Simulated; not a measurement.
# BaY: a trial structure relaxed, part 2 of 2

Aim: relax a trial structure of BaY and see where it ends.

DFT PBE, scalar-relativistic, plane waves, PAW. The steps go on from the part before.

**4. Relaxing again on a mesh for the new cell**

File input.yaml:

```yaml
crystal:
  lattice:
    - [4.4238216117, 0.0, 0.0]
    - [0.0, 4.4238216117, 0.0]
    - [0.0, 0.0, 4.4134698711]
  atoms:
    - { symbol: Ba, position: [0.0, 0.0, 0.0] }
    - { symbol: "Y", position: [0.5, 0.5, 0.5] }
basis:
  ecutwfc: 420
kpoints:
  mp_grid: { grid: [12, 12, 12] }
hamiltonian:
  xc: pbe
scf:
  occupations: { method: gaussian, width: 0.1 }
output:
  forces: true
  stress: true
  eigenvalues: true
  write_density: true
  write_potential: true
  elf: true
  volumetric_format: npy
relax:
  adjacent_minimum: "off"
  f_tol: 0.01
  max_steps: 80
  cell: { stress_tol: 0.05 }
```

On the command line:

```sh
$ dft run input.yaml --threads 1 --pin off --max-ram 2048MiB --backend cpu --events-out ev --progress --plain --runs-dir out
```

What it wrote (excerpt; [...] marks lines left out):

```text
Warning: RAYON_NUM_THREADS=1 ignored (pool sized by the plan → 1); use --threads N
[...]
Pseudopotentials: kind: paw
Pseudopotential: Ba, paw, valence charge 10, recommended cutoff 420 eV (normal), Ba.paw
Pseudopotential: Y, paw, valence charge 11, recommended cutoff 420 eV (normal), Y.paw
Functional definition: PBE
[...]
Crystal: 2 atoms, lattice volume = 86.372 Å³
Basis set: ecut = 420 eV, 1743 PW (Γ), exchange–correlation on 60×60×60 points (8 copies of the dense FFT grid, shifted against one another)
Bands: 15, of which v1, the nominal top of the filled ones, is band 11 counted from 1 (10 counted from 0)
Symmetry: 16 space group operations
Space group: P4/mmm (ITA 123), of the structure as read, at distance tolerance 4.4e-5 Å
k-points: 196 of 1728
[...]
SCF iter   1: F=—  HF=-9797.548224 eV  |F-HF|=—  |Δ(HF+E_count)|=         —  Δρ=2.72e-3  dr2=9.51e-3  ethr=1.77e-3  ⟨swp⟩=6.7  Hψ=17783  notcnv=0
[...]
--- Forces (eV/Å), atoms counted from 1 ---
  atom   1  Ba     0.00000000    -0.00000000     0.00000000
  atom   2  Y      0.00000000     0.00000000     0.00000000
[...]
--- Stress (GPa, compression-positive) ---
       -0.026290       0.000000       0.000000
        0.000000      -0.026290       0.000000
        0.000000       0.000000      -0.003330
  P = ⅓ Tr σ = -0.0186 GPa (-0.186 kbar)
--- Band table (eV; the first three rows and the last of 196) ---
  k-point 0: bands = ["-35.6731", "-19.9773", "-15.6134", "-15.6134", "-15.6116", "-5.1175", "-5.1175", "-5.1144", "4.3239", "6.8949", "6.8996", "9.4914", "9.5060", "9.5060", "11.4306"]
[...]
--- Relaxed structure (1 steps of the walk, 1 accepted, 1 SCFs on fresh bases) ---
  F+E_penalty+E_count = -9797.54657756 eV   max|allowed force component| = 2.958e-31 eV/Å   (the final SCF, on the basis selected at the relaxed cell)
  cell:  # Å, volume = 86.3725 Å³
    - [4.4238216117, 0.0, 0.0]
    - [0.0, 4.4238216117, 0.0]
    - [0.0, 0.0, 4.4134698711]
  atoms:
    - { symbol: Ba, position: [0.0, 0.0, 0.0] }
    - { symbol: Y, position: [0.5, 0.5, 0.5] }
```

Run time: 15 s. Hardware: 1 thread of Intel Xeon 6975P-C (Granite Rapids), shared host; peak memory 0.59 GiB.

Step by step:

```
step  energy from step 1 (eV/cell)  largest force component (eV/Å)  pressure (GPa)  volume (Å³)
   1                        0.0000                          0.0000           -0.02        86.37
   2                        0.0000                          0.0000           -0.02        86.37
```

Step 1 is the start. Step 2 repeats the geometry before it on a plane-wave basis chosen anew for that cell, so its energy need not be comparable with the rows above.

|  | before | after | change |
| --- | --- | --- | --- |
| a (Å) | 4.424 | 4.424 | 0.0 % |
| b (Å) | 4.424 | 4.424 | 0.0 % |
| c (Å) | 4.413 | 4.413 | 0.0 % |
| volume (Å³/atom) | 43.19 | 43.19 | 0.0 % |
| shortest distance (Å) | 3.828 | 3.828 | 0.0 % |
| space group (0.01 Å) | P4/mmm | P4/mmm | same |

The run keeps the 16 symmetry operations of the start, so it could not have lowered the symmetry.

Density in a lattice plane of the grid's cell (edges 4.42 and 4.41 Å, at 0.000 of the third edge), which holds Ba.

Ten even steps from '0' (0.05 e/Å³) to '9' (1.34 e/Å³):
```
347996310000000001369974
789985210000000001258998
999853100000000000135899
776431000000000000013467
333210000000000000001233
111000000000000000000011
000000000000000000000000
000000000000000000000000
000000000000000000000000
000000000000000000000000
000000000000000000000000
000000000000000000000000
000000000000000000000000
111000000000000000000011
333210000000000000001233
776431000000000000013467
999853100000000000135899
789985210000000001258998
347996310000000001369974
126997310000000001379962
```
Columns run along the first of these edges and rows up along the second, over one cell in 24 and 20 even steps from the bottom left corner. Atoms in the plane (fractional): Ba at (0.00, 0.00).

ELF in the same plane.

Ten even steps from '0' (0.01) to '9' (0.86):
```
003899852111211125899830
347999742112221124799974
899998521122322112589999
999975311123432111357999
887643111245554211134678
544321113456765431112344
111111234678887643211111
111112356788888765321111
111223567889998876532211
112234567889998876543221
111223567889998876532211
111112356788888765321111
111111234678887643211111
544321113456765431112344
887643111245554211134678
999975311123432111357999
899998521122322112589999
347999742112221124799974
003899852111211125899830
001699852111111125899610
```
Columns run along the first of these edges and rows up along the second, over one cell in 24 and 20 even steps from the bottom left corner. Atoms in the plane (fractional): Ba at (0.00, 0.00).

Both are smooth fields of the valence electrons: close to the nuclei they are not physical.

The highest ELF values outside the cores: 0.80 between the atoms, 2.2 Å from Y.

**5. Summary of results**

The summary covers parts 1 to 2. Changes of volume or cell count from the first structure of part 1.

| quantity | value |
| --- | --- |
| symmetry at the end (tolerance 0.05 Å) | space group Pm-3m (No. 221) |
| conventional cell | a = 4.420 Å, b = 4.420 Å, c = 4.420 Å, α = 90.00°, β = 90.00°, γ = 90.00° |
| volume | 43.19 Å³/atom |
| energy over the elements | +0.34 eV/atom |
| gap on the mesh | none (metal) |

The symmetry goes from space group P4/mmm (No. 123) to space group Pm-3m (No. 221) (read at 0.05 Å; 0.001 Å gives P4/mmm (No. 123)), and the volume per atom grows by 6.6 % from the first guess. With a positive formation energy it can't be a ground state. No finished test with a distortion of lower symmetry is shown, so the end may be a saddle point.
